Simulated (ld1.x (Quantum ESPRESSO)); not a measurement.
**Fr: a TM potential and its near relatives**

Aim: generate and test one potential in full, then change a few of its settings and see what happens to hardness, ghosts and transferability.

Program: ld1.x (Quantum ESPRESSO) 7.5. Reference atom: LDA (PZ), scalar-relativistic, spherical and spin-unpolarised. All values are calculated.

### 1 The design

Typed settings, in words:

```
element                        : francium (Fr, Z = 87)
type                           : norm-conserving Troullier–Martins (Kleinman–Bylander form)
frozen core                    : [Xe] 4f14 5d10
valence charge                 : 9
reference configuration        : 6s2 6p6 6d0 7s0 7p1
partial waves                  : 6p (bound): rc 4.45 bohr; 6d (bound, empty): rc 4.40 bohr; 6s (bound): rc 2.90 bohr
occupied shells without a wave : 7p
local potential                : the s channel
core correction                : Bessel-smoothed model core inside 2.90 bohr
```

The outer shells as boxes (Hund's rule for the drawing; the calculation is spin-unpolarised):

```
[Xe] core
4f [↑↓][↑↓][↑↓][↑↓][↑↓][↑↓][↑↓]
5d [↑↓][↑↓][↑↓][↑↓][↑↓]
6s [↑↓]
6p [↑↓][↑↓][↑↓]
6d [  ][  ][  ][  ][  ]
7s [  ]
7p [↑ ][  ][  ]
```

The nodes and maxima of the atom's own shells, from an earlier all-electron run, set the scale for the radii.

All-electron outer shells of the reference configuration (LDA (PZ), scalar-relativistic, ld1.x):

```json
{"shell": "5p", "level (eV)": "-145.07", "outermost node (bohr)": "0.44", "outermost maximum (bohr)": "0.79"}
{"shell": "5d", "level (eV)": "-59.20", "outermost node (bohr)": "0.47", "outermost maximum (bohr)": "0.91"}
{"shell": "6s", "level (eV)": "-30.19", "outermost node (bohr)": "0.88", "outermost maximum (bohr)": "1.58"}
{"shell": "6p", "level (eV)": "-13.78", "outermost node (bohr)": "1.01", "outermost maximum (bohr)": "1.93"}
{"shell": "7s", "level (eV)": "-3.11", "outermost node (bohr)": "2.11", "outermost maximum (bohr)": "4.36"}
{"shell": "7p", "level (eV)": "-1.30", "outermost node (bohr)": "2.77", "outermost maximum (bohr)": "6.83"}
{"shell": "6d", "level (eV)": "-1.13", "outermost node (bohr)": "1.28", "outermost maximum (bohr)": "3.61"}
```

### 2 The first potential

Fr.in

```
 &input
   title='Fr', zed=87., rel=1, dft='PZ', iswitch=3,
   config='[Rn] 6d0 7s0 7p1',
   nld=3, rlderiv=4.85, eminld=-4.0, emaxld=5.0, deld=0.02
 /
 &inputp
   pseudotype=2, tm=.true., lloc=0,
   nlcc=.true., new_core_ps=.true., rcore=2.90,
   file_pseudopw='Fr.UPF', file_wfcaegen='ae.wfc', file_wfcncgen='nc.wfc', file_beta='beta', file_chi='chi'
 /
3
6P  2  1   6.00   0.00  4.45  4.45  0.0
6D  3  2   0.00   0.00  4.40  4.40  0.0
6S  1  0   2.00   0.00  2.90  2.90  0.0
 &test
   configts(1)='6s2 6p6 6d0 7s0 7p1'
 /
```

Started as:

```bash
$ ld1.x < Fr.in > Fr.out
```

The output, Fr.out (without the banner and most projector matrices):

```text
     Program LD1 v.7.5
     --------------------------- All-electron run ----------------------------

     Fr
     scalar relativistic calculation

     atomic number is 87.00
     dft =PZ   lsd =0 sic =0 latt =0  beta=0.20 tr2=1.0E-14
     Exchange-correlation= PZ
                           (   1   1   0   0   0   0   0)
     mesh =1287 r(mesh) = 100.39294 a.u. xmin = -7.00 dx = 0.01250
     1 Ry =  13.60569312 eV, c = 137.03599908

     n l     nl                  e(Ry)          e(Ha)          e(eV)
     1 0     1S 1( 2.00)     -7448.6940     -3724.3470   -101344.6442
     2 0     2S 1( 2.00)     -1362.8275      -681.4137    -18542.2126
     2 1     2P 1( 6.00)     -1151.9615      -575.9808    -15673.2353
     3 0     3S 1( 2.00)      -336.2261      -168.1131     -4574.5897
     3 1     3P 1( 6.00)      -276.8331      -138.4166     -3766.5066
     4 0     4S 1( 2.00)       -81.3673       -40.6837     -1107.0586
     4 1     4P 1( 6.00)       -61.9324       -30.9662      -842.6337
     3 2     3D 1(10.00)      -220.8941      -110.4470     -3005.4168
     5 0     5S 1( 2.00)       -16.4217        -8.2109      -223.4291
     5 1     5P 1( 6.00)       -10.6621        -5.3311      -145.0656
     4 2     4D 1(10.00)       -40.9140       -20.4570      -556.6632
     6 0     6S 1( 2.00)        -2.2188        -1.1094       -30.1879
     5 2     5D 1(10.00)        -4.3509        -2.1755       -59.1971
     4 3     4F 1(14.00)       -18.0810        -9.0405      -246.0051
     6 1     6P 1( 6.00)        -1.0129        -0.5064       -13.7808
     6 2     6D 1( 0.00)        -0.0827        -0.0414        -1.1254
     7 0     7S 1( 0.00)        -0.2283        -0.1142        -3.1065
     7 1     7P 1( 1.00)        -0.0956        -0.0478        -1.3004

     final scf error:  4.0E-15 reached in  25 iterations

     Etot =  -48492.079417 Ry,  -24246.039708 Ha, -659768.351443 eV

     Ekin =   55861.999697 Ry,   27930.999849 Ha,  760041.225115 eV
     Encl = -121863.021301 Ry,  -60931.510651 Ha,-1658030.870863 eV
     Eh   =   18339.772815 Ry,    9169.886408 Ha,  249525.320872 eV
     Exc  =    -830.830628 Ry,    -415.415314 Ha,  -11304.026567 eV

     normalization and overlap integrals

     s(1S/1S) =  1.000000  <r> =   0.0148  <r2> =    0.0003  r(max) =   0.0090
     s(2S/2S) =  1.000000  <r> =   0.0622  <r2> =    0.0046  r(max) =   0.0528
     s(2P/2P) =  1.000000  <r> =   0.0572  <r2> =    0.0040  r(max) =   0.0443
     s(3S/3S) =  1.000000  <r> =   0.1605  <r2> =    0.0295  r(max) =   0.1491
     s(3P/3P) =  1.000000  <r> =   0.1636  <r2> =    0.0311  r(max) =   0.1491
     s(4S/4S) =  1.000000  <r> =   0.3503  <r2> =    0.1384  r(max) =   0.3317
     s(4P/4P) =  1.000000  <r> =   0.3754  <r2> =    0.1600  r(max) =   0.3531
     s(3D/3D) =  1.000000  <r> =   0.1484  <r2> =    0.0258  r(max) =   0.1220
     s(5S/5S) =  1.000000  <r> =   0.7491  <r2> =    0.6276  r(max) =   0.7023
     s(5P/5P) =  1.000000  <r> =   0.8473  <r2> =    0.8070  r(max) =   0.7859
     s(4D/4D) =  1.000000  <r> =   0.3916  <r2> =    0.1766  r(max) =   0.3576
     s(6S/6S) =  1.000000  <r> =   1.7564  <r2> =    3.4600  r(max) =   1.5826
     s(5D/5D) =  1.000000  <r> =   1.0347  <r2> =    1.2229  r(max) =   0.9131
     s(4F/4F) =  1.000000  <r> =   0.3972  <r2> =    0.1864  r(max) =   0.3156
     s(6P/6P) =  1.000000  <r> =   2.2445  <r2> =    5.7145  r(max) =   1.9330
     s(6D/6D) =  1.000000  <r> =   5.6166  <r2> =   39.1736  r(max) =   3.6114
     s(7S/7S) =  1.000000  <r> =   5.2287  <r2> =   31.1642  r(max) =   4.3562
     s(7P/7P) =  1.000000  <r> =   7.8669  <r2> =   69.9118  r(max) =   6.8318

     ------------------------ End of All-electron run ------------------------

     --------------------- Generating NC pseudopotential ---------------------

      Generating local pot.: lloc=0, matching radius rcloc =   2.9000

      Computing core charge for nlcc:

       r > 2.92 : true rho core
      Core charge pseudized with two Bessel functions
      Integrated core pseudo-charge :   1.61

      Wfc   6P  rcut= 4.411  Using Troullier-Martins method

      Wfc   6D  rcut= 4.411  Using Troullier-Martins method

     ------------------- End of pseudopotential generation -------------------

     [... the all-electron block is printed once more ...]


     Computing logarithmic derivative in   4.84458

       Warning: n=2, l=1 expected 0 nodes, found 1
       Setting wfc to zero for this iteration
       (This warning will only be printed once per wavefunction)

       Warning: n=2, l=0 expected 1 nodes, found 0
       Setting wfc to zero for this iteration
       (This warning will only be printed once per wavefunction)

     Computing logarithmic derivative in   4.84458
     Computing the partial wave expansion
       no projector for channel:   0
     R is outside the sphere for l=    1 j= 0.00
     R is outside the sphere for l=    2 j= 0.00

     ---------------------- Testing the pseudopotential ----------------------

     Fr
     scalar relativistic calculation

     atomic number is 87.00   valence charge is  9.00
     dft =PZ   lsd =0 sic =0 latt =0  beta=0.20 tr2=1.0E-14
     mesh =1287 r(mesh) = 100.39294 xmin = -7.00 dx = 0.01250

     n l     nl             e AE (Ry)        e PS (Ry)    De AE-PS (Ry)
     1 0     6S   1( 2.00)       -2.21877       -2.21877       -0.00000
     2 1     6P   1( 6.00)       -1.01287       -1.01287        0.00000
     3 2     6D   1( 0.00)       -0.08271       -0.08271        0.00000
     2 0     7S   1( 0.00)       -0.22832       -0.22832        0.00000
     3 1     7P   1( 1.00)       -0.09558       -0.09812        0.00254

     eps = 8.8E-15  iter = 20

     Etot =  -48492.079417 Ry,  -24246.039708 Ha, -659768.351443 eV
     Etotps =   -39.646525 Ry,     -19.823262 Ha,    -539.418450 eV

     Ekin =       8.518187 Ry,       4.259094 Ha,     115.895839 eV
     Encl =     -73.420987 Ry,     -36.710493 Ha,    -998.943416 eV
     Ehrt =      30.148571 Ry,      15.074286 Ha,     410.192210 eV
     Ecxc =      -6.550683 Ry,      -3.275341 Ha,     -89.126580 eV
     (Ecc =      -0.387215 Ry,      -0.193608 Ha,      -5.268334 eV)
     Epseu=       1.658386 Ry,       0.829193 Ha,      22.563496 eV

     ---------------------- End of pseudopotential test ----------------------
```

Run time: 3.3 s. Hardware: 1 thread, shared host. This counts the later configuration tests of the new file too.

Partial waves on a coarse radial grid (AE all-electron, PS pseudo):

```tsv
r (bohr)	6s AE	6s PS
0.222	0.2271	0.1484
0.445	-0.1948	0.2946
0.668	-0.4503	0.4349
0.890	0.0260	0.5641
1.112	0.5306	0.6757
1.335	0.8179	0.7587
1.558	0.9026	0.7989
1.780	0.8615	0.7869
2.002	0.7593	0.7245
2.225	0.6363	0.6260
2.448	0.5158	0.5142
2.670	0.4088	0.4087
2.892	0.3185	0.3185
3.115	0.2446	0.2446
3.338	0.1860	0.1860
3.560	0.1404	0.1404
3.782	0.1053	0.1053
4.005	0.0785	0.0785
4.228	0.0583	0.0583
4.450	0.0431	0.0431
4.672	0.0319	0.0319
4.895	0.0235	0.0235
5.118	0.0172	0.0172
5.340	0.0127	0.0127
5.562	0.0093	0.0093
5.785	0.0068	0.0068
```

### 3 Configuration tests

Fr.test.in

```
 &input
   title='Fr', zed=87., rel=1, dft='PZ', iswitch=2,
   config='[Rn] 6d0 7s0 7p1'
 /
 &test
   file_pseudo='Fr.UPF', nconf=10,
   configts(1)='6s2 6p6 6d0 7s0 7p1',
   configts(2)='6s2 6p6 6d0 7s1 7p0',
   configts(3)='6s2 6p6 6d0 7s0 7p0',
   configts(4)='6s2 6p6 6d0 7s0.5 7p0',
   configts(5)='6s2 6p5 6d0 7s1 7p0',
   configts(6)='6s2 6p6 6d0.5 7s0.5 7p0',
   configts(7)='6s1 6p6 6d0 7s1 7p0',
   configts(8)='6s2 6p6 6d1 7s0 7p0',
   configts(9)='6s2 6p6 6d0 7s0 7p1', lsdts(9)=1,
   configts(10)='6s2 6p6 6d0 7s1 7p0', lsdts(10)=1
 /
```

Started as:

```bash
$ ld1.x < Fr.test.in > Fr.test.out
```

Fr.test.out, the pseudopotential blocks, each with the warnings that came before it:

```text
     Warning: n=2, l=0 expected 1 nodes, found 0
     Warning: n=2, l=1 expected 0 nodes, found 1
     ---------------------- Testing the pseudopotential ----------------------

     Fr
     scalar relativistic calculation

     atomic number is 87.00   valence charge is  9.00
     dft =PZ   lsd =0 sic =0 latt =0  beta=0.20 tr2=1.0E-14
     mesh =1287 r(mesh) = 100.39294 xmin = -7.00 dx = 0.01250

     n l     nl             e AE (Ry)        e PS (Ry)    De AE-PS (Ry)
     1 0     6S   1( 2.00)       -2.21877       -2.21877       -0.00000
     2 1     6P   1( 6.00)       -1.01287       -1.01287        0.00000
     3 2     6D   1( 0.00)       -0.08271       -0.08271        0.00000
     2 0     7S   1( 0.00)       -0.22832       -0.22832        0.00000
     3 1     7P   1( 1.00)       -0.09558       -0.09812        0.00254

     eps = 8.5E-15  iter = 20

     Etot =  -48492.079417 Ry,  -24246.039708 Ha, -659768.351441 eV
     Etotps =   -39.646525 Ry,     -19.823262 Ha,    -539.418450 eV

     Ekin =       8.518187 Ry,       4.259094 Ha,     115.895839 eV
     Encl =     -73.420987 Ry,     -36.710493 Ha,    -998.943416 eV
     Ehrt =      30.148571 Ry,      15.074286 Ha,     410.192210 eV
     Ecxc =      -6.550683 Ry,      -3.275341 Ha,     -89.126580 eV
     (Ecc =      -0.387215 Ry,      -0.193608 Ha,      -5.268334 eV)
     Epseu=       1.658386 Ry,       0.829193 Ha,      22.563496 eV

     ---------------------- End of pseudopotential test ----------------------

     BEWARE! Errors in PS-KS equations
     Warning: n=3, l=2 expected 0 nodes, found 1
     ---------------------- Testing the pseudopotential ----------------------

     Fr
     [...]
     n l     nl             e AE (Ry)        e PS (Ry)    De AE-PS (Ry)
     1 0     6S   1( 2.00)       -2.10907       -2.51169        0.40262  !
     2 1     6P   1( 6.00)       -0.90706       -1.30304        0.39598  !
     3 2     6D   1( 0.00)       -0.02305       -0.02305        0.00000
     2 0     7S   1( 1.00)       -0.17172       -0.05152       -0.12020  !
     3 1     7P   1( 0.00)       -0.04780       -0.04289       -0.00492

     eps = 5.1E-15  iter = 34

     Etot =  -48492.206655 Ry,  -24246.103328 Ha, -659770.082607 eV
     Etotps =   -39.497537 Ry,     -19.748769 Ha,    -537.391372 eV
     dEtot_ae =      -0.127238 Ry
     dEtot_ps =       0.148988 Ry,   Delta E=      -0.276226 Ry

     [...]
     ---------------------- End of pseudopotential test ----------------------

     ---------------------- Testing the pseudopotential ----------------------

     Fr
     [...]
     n l     nl             e AE (Ry)        e PS (Ry)    De AE-PS (Ry)
     1 0     6S   1( 2.00)       -2.50247       -2.51169        0.00922  !
     2 1     6P   1( 6.00)       -1.29438       -1.30304        0.00866  !
     3 2     6D   1( 0.00)       -0.30466       -0.33146        0.02680  !
     2 0     7S   1( 0.00)       -0.44096       -0.13229       -0.30867  !
     3 1     7P   1( 0.00)       -0.23988       -0.30917        0.06930  !

     eps = 5.7E-15  iter = 12

     Etot =  -48491.898450 Ry,  -24245.949225 Ha, -659765.889264 eV
     Etotps =   -39.446023 Ry,     -19.723012 Ha,    -536.690484 eV
     dEtot_ae =       0.180967 Ry
     dEtot_ps =       0.200502 Ry,   Delta E=      -0.019535 Ry

     [...]
     ---------------------- End of pseudopotential test ----------------------

     BEWARE! Errors in PS-KS equations
     ---------------------- Testing the pseudopotential ----------------------

     Fr
     [...]
     n l     nl             e AE (Ry)        e PS (Ry)    De AE-PS (Ry)
     1 0     6S   1( 2.00)       -2.29480       -2.51169        0.21688  !
     2 1     6P   1( 6.00)       -1.09053       -1.30304        0.21251  !
     3 2     6D   1( 0.00)       -0.15743       -0.15503       -0.00240
     2 0     7S   1( 0.50)       -0.30829       -0.02775       -0.28055  !
     3 1     7P   1( 0.00)       -0.15144       -0.14381       -0.00763  !

     eps = 2.5E-17  iter = 25

     Etot =  -48492.087036 Ry,  -24246.043518 Ha, -659768.455109 eV
     Etotps =   -39.459895 Ry,     -19.729947 Ha,    -536.879216 eV
     dEtot_ae =      -0.007619 Ry
     dEtot_ps =       0.186630 Ry,   Delta E=      -0.194250 Ry

     [...]
     ---------------------- End of pseudopotential test ----------------------

     BEWARE! Errors in PS-KS equations
     Warning: n=1, l=0 expected 0 nodes, found 1
     Warning: n=3, l=1 expected 1 nodes, found 3
     ---------------------- Testing the pseudopotential ----------------------

     Fr
     [...]
     n l     nl             e AE (Ry)        e PS (Ry)    De AE-PS (Ry)
     1 0     6S   1( 2.00)       -2.77572       -1.86396       -0.91176  !
     2 1     6P   1( 5.00)       -1.52658       -0.82101       -0.70557  !
     3 2     6D   1( 0.00)       -0.44730       -0.44730        0.00000
     2 0     7S   1( 1.00)       -0.56575       -0.01528       -0.55048  !
     3 1     7P   1( 0.00)       -0.34406       -0.34406        0.00000

     eps = 2.6E-16  iter = 21

     Etot =  -48490.997758 Ry,  -24245.498879 Ha, -659753.634717 eV
     Etotps =    -8.235473 Ry,      -4.117737 Ha,    -112.049324 eV
     dEtot_ae =       1.081659 Ry
     dEtot_ps =      31.411051 Ry,   Delta E=     -30.329392 Ry

     [...]
     ---------------------- End of pseudopotential test ----------------------

     BEWARE! Errors in PS-KS equations
     ---------------------- Testing the pseudopotential ----------------------

     Fr
     [...]
     n l     nl             e AE (Ry)        e PS (Ry)    De AE-PS (Ry)
     1 0     6S   1( 2.00)       -2.12901       -2.30272        0.17371  !
     2 1     6P   1( 6.00)       -0.92675       -1.09759        0.17085  !
     3 2     6D   1( 0.50)       -0.03745       -0.17121        0.13376  !
     2 0     7S   1( 0.50)       -0.18385       -0.05515       -0.12869  !
     3 1     7P   1( 0.00)       -0.06207       -0.06128       -0.00079

     eps = 7.8E-15  iter = 28

     Etot =  -48492.133057 Ry,  -24246.066529 Ha, -659769.081256 eV
     Etotps =   -39.597657 Ry,     -19.798828 Ha,    -538.753566 eV
     dEtot_ae =      -0.053640 Ry
     dEtot_ps =       0.048868 Ry,   Delta E=      -0.102509 Ry

     [...]
     ---------------------- End of pseudopotential test ----------------------

     BEWARE! Errors in PS-KS equations
     ---------------------- Testing the pseudopotential ----------------------

     Fr
     [...]
     n l     nl             e AE (Ry)        e PS (Ry)    De AE-PS (Ry)
     1 0     6S   1( 1.00)       -2.84552       -0.00000       -2.84552  !
     2 1     6P   1( 6.00)       -1.57511       -0.00913       -1.56598  !
     3 2     6D   1( 0.00)       -0.46192       -0.46192        0.00000
     2 0     7S   1( 1.00)       -0.57369       -0.00139       -0.57230  !
     3 1     7P   1( 0.00)       -0.34721       -0.34721        0.00000

     eps = 2.0E-15  iter = 58

     Etot =  -48489.738104 Ry,  -24244.869052 Ha, -659736.496261 eV
     Etotps =    -1.266237 Ry,      -0.633119 Ha,     -17.228035 eV
     dEtot_ae =       2.341313 Ry
     dEtot_ps =      38.380288 Ry,   Delta E=     -36.038975 Ry

     [...]
     ---------------------- End of pseudopotential test ----------------------

     ---------------------- Testing the pseudopotential ----------------------

     Fr
     [...]
     n l     nl             e AE (Ry)        e PS (Ry)    De AE-PS (Ry)
     1 0     6S   1( 2.00)       -2.14598       -2.15478        0.00880  !
     2 1     6P   1( 6.00)       -0.94357       -0.95073        0.00716  !
     3 2     6D   1( 1.00)       -0.04811       -0.05372        0.00561  !
     2 0     7S   1( 0.00)       -0.19330       -0.19330        0.00000
     3 1     7P   1( 0.00)       -0.07192       -0.08062        0.00870  !

     eps = 8.1E-15  iter = 29

     Etot =  -48492.060233 Ry,  -24246.030117 Ha, -659768.090433 eV
     Etotps =   -39.624392 Ry,     -19.812196 Ha,    -539.117312 eV
     dEtot_ae =       0.019184 Ry
     dEtot_ps =       0.022133 Ry,   Delta E=      -0.002949 Ry

     [...]
     ---------------------- End of pseudopotential test ----------------------

     ---------------------- Testing the pseudopotential ----------------------

     Fr
     [...]
     n l     nl             e AE (Ry)        e PS (Ry)    De AE-PS (Ry)
     1 0     6S   1( 1.00)       -2.21534       -2.21714        0.00180
     2 1     6P   1( 3.00)       -1.00984       -1.01132        0.00148
     3 2     6D   1( 0.00)       -0.08768       -0.08681       -0.00087
     2 0     7S   1( 0.00)       -0.23469       -0.23469        0.00000
     3 1     7P   1( 1.00)       -0.10299       -0.10378        0.00079
     1 0     6S   2( 1.00)       -2.21419       -2.21489        0.00070
     2 1     6P   2( 3.00)       -1.00804       -1.00903        0.00099
     3 2     6D   2( 0.00)       -0.06604       -0.07392        0.00788  !
     2 0     7S   2( 0.00)       -0.21013       -0.21013        0.00000
     3 1     7P   2( 0.00)       -0.07301       -0.08833        0.01532  !

     eps = 7.0E-15  iter = 16

     Etot =  -48492.085064 Ry,  -24246.042532 Ha, -659768.428272 eV
     Etotps =   -39.650313 Ry,     -19.825156 Ha,    -539.469990 eV
     dEtot_ae =      -0.005647 Ry
     dEtot_ps =      -0.003788 Ry,   Delta E=      -0.001859 Ry

     [...]
     ---------------------- End of pseudopotential test ----------------------

     BEWARE! Errors in PS-KS equations
     ---------------------- Testing the pseudopotential ----------------------

     Fr
     [...]
     n l     nl             e AE (Ry)        e PS (Ry)    De AE-PS (Ry)
     1 0     6S   1( 1.00)       -2.10727       -2.51169        0.40442  !
     2 1     6P   1( 3.00)       -0.90714       -1.30304        0.39590  !
     3 2     6D   1( 0.00)       -0.03125       -0.03125        0.00000
     2 0     7S   1( 1.00)       -0.18325       -0.05498       -0.12828  !
     3 1     7P   1( 0.00)       -0.05446       -0.07080        0.01634  !
     1 0     6S   2( 1.00)       -2.10526       -2.51169        0.40643  !
     2 1     6P   2( 3.00)       -0.90138       -1.30304        0.40166  !
     3 2     6D   2( 0.00)       -0.00522       -0.00522        0.00000
     2 0     7S   2( 0.00)       -0.14855       -0.04456       -0.10398  !
     3 1     7P   2( 0.00)       -0.03054       -0.03970        0.00916  !

     eps = 9.4E-15  iter = 28

     Etot =  -48492.214313 Ry,  -24246.107157 Ha, -659770.186803 eV
     Etotps =   -39.500996 Ry,     -19.750498 Ha,    -537.438431 eV
     dEtot_ae =      -0.134897 Ry
     dEtot_ps =       0.145529 Ry,   Delta E=      -0.280425 Ry

     [...]
     ---------------------- End of pseudopotential test ----------------------
```

6 tests gave no usable energy difference (6s2 6p6 6d0 7s1 7p0; 6s2 6p6 6d0 7s0.5 7p0; 6s2 6p5 6d0 7s1 7p0; 6s2 6p6 6d0.5 7s0.5 7p0; others).

Energies count from the reference configuration 6s2 6p6 6d0 7s0 7p1; the error is all-electron less pseudo. Spin-polarised rows fill open shells by Hund's rule and count from the unpolarised reference.

```csv
valence configuration,charge,ΔE all-electron (eV),error AE − PS (meV)
6s2 6p6 6d0 7s0 7p0,+1,2.462,-266
6s2 6p6 6d1 7s0 7p0,0,0.261,-40
6s2 6p6 6d0 7s0 7p1 (spin-polarised),0,-0.077,-25
```

(Continued in part 2 of 2.)
